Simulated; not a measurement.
# MgCd2Se3: a closer look at a trial structure

This session takes a relaxed cell of MgCd2Se3 and sets out to get the carriers' masses and see how the gap depends on the level of theory.

Method: DFT PBE, scalar-relativistic, plane waves, PAW, unless a step names another level.

1 further run of the same task is left out (set aside as unsound or not needed). Runs told in other sessions of the task aren't counted.

### 1 The starting structure

Symmetry: P6_3mc, No. 186, hexagonal system. The conventional cell has a = 4.342 Å, b = 4.342 Å, c = 21.169 Å, α = 90.00°, β = 90.00°, γ = 120.00°. Mg (site symmetry 3m) has 4 Se at 2.61 to 2.62 Å in its first shell of neighbours. Cd (site symmetry 3m) is surrounded by 4 Se at 2.67 to 2.68 Å. Se (site symmetry 3m) has 4 Cd at 2.67 to 2.68 Å in its first shell of neighbours. Se (site symmetry 3m) has 1 Mg at 2.61 Å and 3 Cd at 2.67 Å in its first shell of neighbours. Around Se (site symmetry 3m) lie 3 Mg at 2.62 Å and 1 Cd at 2.68 Å.

Structure file:

```xyz
12
Lattice="4.3425 0.0000 0.0000 -2.1712 3.7607 0.0000 0.0000 0.0000 21.1686" Properties=species:S:1:pos:R:3 pbc="T T T"
Mg    2.1712    1.2536    7.0241
Mg    0.0000    2.5071   17.6084
Cd    2.1712    1.2536   21.1361
Cd    2.1712    1.2536   14.1591
Cd    0.0000    2.5071    3.5748
Cd    0.0000    2.5071   10.5518
Se    2.1712    1.2536    2.6520
Se    2.1712    1.2536    9.6293
Se    2.1712    1.2536   16.8434
Se    0.0000    2.5071    6.2591
Se    0.0000    2.5071   13.2363
Se    0.0000    2.5071   20.2136
```

It is the end of an earlier relaxation with the same method, from a generated guess; it needn't be the stable form of this composition. At a tolerance of 0.02 Å it has space group P6_3mc (No. 186); it has 28.81 Å³/atom, an uncorrected energy of -0.84 eV/atom over the elements and, on its mesh, gap 1.01 eV.

### 2 Seeking the band edges over the whole zone

Input file input.yaml:

```yaml
crystal:
  lattice:
    - [4.3424622114, 0.0, 0.0]
    - [-2.1712311057, 3.7606825901, 0.0]
    - [0.0, 0.0, 21.1685868]
  atoms:
    - { symbol: Mg, position: [0.6666666667, 0.3333333333, 0.331817] }
    - { symbol: Mg, position: [0.3333333333, 0.6666666667, 0.831817] }
    - { symbol: Cd, position: [0.6666666667, 0.3333333333, 0.998463] }
    - { symbol: Cd, position: [0.6666666667, 0.3333333333, 0.668871] }
    - { symbol: Cd, position: [0.3333333333, 0.6666666667, 0.168871] }
    - { symbol: Cd, position: [0.3333333333, 0.6666666667, 0.498463] }
    - { symbol: Se, position: [0.6666666667, 0.3333333333, 0.125281] }
    - { symbol: Se, position: [0.6666666667, 0.3333333333, 0.454887] }
    - { symbol: Se, position: [0.6666666667, 0.3333333333, 0.795681] }
    - { symbol: Se, position: [0.3333333333, 0.6666666667, 0.295681] }
    - { symbol: Se, position: [0.3333333333, 0.6666666667, 0.625281] }
    - { symbol: Se, position: [0.3333333333, 0.6666666667, 0.954887] }
basis:
  ecutwfc: 420
kpoints:
  mp_grid: { grid: [6, 6, 2] }
  band_path: { path: [VBM, CBM], npoints: 2 }
hamiltonian:
  xc: pbe
scf:
  occupations: { method: gaussian, width: 0.02 }
output:
  forces: false
  stress: false
  eigenvalues: true
checkpoint:
  read: start.run
  write: ck
  compress: false
  write_wavefunctions: false
  write_every: 100000
```

Command:

```sh
$ dft run input.yaml --threads 4 --pin off --max-ram 8192MiB --backend cpu --events-out ev --progress --plain --runs-dir out
```

The program printed (excerpt; [...] marks lines left out):

```text
Warning: checkpoint.read: basis.xc_grid differs: saved 2, current 1 (points along each axis for each point of the dense box; where the key is left out runs that use forces, runs that use the stress, dielectric runs by a finite field, finite-displacement phonons, runs of [...]
Warning: RAYON_NUM_THREADS=4 ignored (pool sized by the plan → 4); use --threads N
[...]
Pseudopotentials: kind: paw
Pseudopotential: Mg, paw, valence charge 10, recommended cutoff 420 eV (normal), Mg.paw
Pseudopotential: Cd, paw, valence charge 20, recommended cutoff 420 eV (normal), Cd.paw
Pseudopotential: Se, paw, valence charge 16, recommended cutoff 420 eV (normal), Se.paw
Functional definition: PBE
[...]
Crystal: 12 atoms, lattice volume = 345.696 Å³
Basis set: ecut = 420 eV, 6797 PW (Γ)
Bands: 118, of which v1, the nominal top of the filled ones, is band 98 counted from 1 (97 counted from 0)
Symmetry: 12 space group operations
Space group: P63mc (ITA 186), of the structure as read, at distance tolerance 7.0e-5 Å
k-points: 14 of 72
[...]
SCF iter   1: F=—  HF=-69689.925233 eV  |F-HF|=—  |Δ(HF+E_count)|=         —  Δρ=4.58e-6  dr2=9.23e-8  ethr=5.27e-8  ⟨swp⟩=3.5  Hψ=10373  notcnv=0
[...]
SCF iter   3: F=-69689.925571 eV  HF=-69689.925571 eV  |F-HF|=3.10e-8  |Δ(HF+E_count)|=   5.63e-8  Δρ=1.44e-6  dr2=1.34e-8  ethr=1.81e-11  ⟨swp⟩=2.0  Hψ=3773  notcnv=0
[...]
NSCF: frozen V_eff on 28 k-points
NSCF: frozen V_eff on 28 k-points
NSCF: frozen V_eff on 6 k-points
NSCF: frozen V_eff on 3 k-points
NSCF: frozen V_eff on 3 k-points
NSCF: frozen V_eff on 3 k-points
NSCF: frozen V_eff on 3 k-points
NSCF: frozen V_eff on 3 k-points
NSCF: frozen V_eff on 3 k-points
SCF converged after 3 iterations
Free energy (F): -69689.925571 eV
[...]
E sigma→0 (E₀):  -69689.925571 eV
Fermi energy:    6.477800 eV
[...]
--- Band table (eV; the first three rows and the last of 14) ---
[...]
```

Run time: 16 s. Hardware: 4 threads of AMD EPYC 9R45 (Zen 5), shared host; peak memory 1.6 GiB.

start.run is the saved state of the run that this one goes on from.

### 3 Eigenvalues a small step from each edge

Changes to input.yaml since step 2:

```diff
@@ -22,3 +22,2 @@
   mp_grid: { grid: [6, 6, 2] }
-  band_path: { path: [VBM, CBM], npoints: 2 }
 hamiltonian:
@@ -31,2 +30,35 @@
   eigenvalues: true
+  eigenstates:
+    kpoints:
+      - [0.0, 0.0, 0.0]
+      - [0.013822487, -0.006911243, 0.0]
+      - [-0.013822487, 0.006911243, 0.0]
+      - [0.0, 0.011970624, 0.0]
+      - [0.0, -0.011970624, 0.0]
+      - [0.0, 0.0, 0.067381705]
+      - [0.0, 0.0, -0.067381705]
+      - [0.009773974, 0.003577523, 0.0]
+      - [-0.009773974, -0.003577523, 0.0]
+      - [0.009773974, -0.004886987, 0.04764606]
+      - [-0.009773974, 0.004886987, -0.04764606]
+      - [0.0, 0.00846451, 0.04764606]
+      - [0.0, -0.00846451, -0.04764606]
+      - [0.007980416, 0.002921035, 0.038902845]
+      - [-0.007980416, -0.002921035, -0.038902845]
+      - [0.0, 0.0, 0.0]
+      - [0.013822487, -0.006911243, 0.0]
+      - [-0.013822487, 0.006911243, 0.0]
+      - [0.0, 0.011970624, 0.0]
+      - [0.0, -0.011970624, 0.0]
+      - [0.0, 0.0, 0.067381705]
+      - [0.0, 0.0, -0.067381705]
+      - [0.009773974, 0.003577523, 0.0]
+      - [-0.009773974, -0.003577523, 0.0]
+      - [0.009773974, -0.004886987, 0.04764606]
+      - [-0.009773974, 0.004886987, -0.04764606]
+      - [0.0, 0.00846451, 0.04764606]
+      - [0.0, -0.00846451, -0.04764606]
+      - [0.007980416, 0.002921035, 0.038902845]
+      - [-0.007980416, -0.002921035, -0.038902845]
+    e_range: [-2.509766, 2.509766]
 checkpoint:
```

Command:

```sh
$ dft run input.yaml --threads 4 --pin off --max-ram 8192MiB --backend cpu --events-out ev --progress --plain --runs-dir out
```

The program printed (excerpt; [...] marks lines left out):

```text
[...]
NSCF: frozen V_eff on 30 k-points
SCF converged after 3 iterations
Free energy (F): -69689.925571 eV
[...]
E sigma→0 (E₀):  -69689.925571 eV
Fermi energy:    6.477800 eV
[...]
--- Band table (eV; the first three rows and the last of 14) ---
[...]
```

Run time: 13 s. Hardware: 4 threads of AMD EPYC 9R45 (Zen 5), shared host; peak memory 1.6 GiB.

The search puts the valence top at k = (0.000, 0.000, 0.000) and the conduction bottom at (0.000, 0.000, 0.000), 1.01 eV apart.

Effective masses from the curvature, by central differences over 0.02 1/Å, in electron masses along Cartesian directions (n/a: flat, of the wrong sign, or not an extremum):

```tsv
carrier	band	x	y	z	[110]	[101]	[011]	[111]
hole	98	1.48	1.48	2.91	1.48	1.96	1.96	1.77
hole	97	0.11	0.11	2.91	0.11	0.22	0.22	0.17
electron	99	0.10	0.10	0.11	0.10	0.11	0.11	0.11
```

Spin-orbit coupling is left out. With atoms this heavy it can split or remix the bands at the edges, so these masses can change.

(Continued in part 2 of 4.)
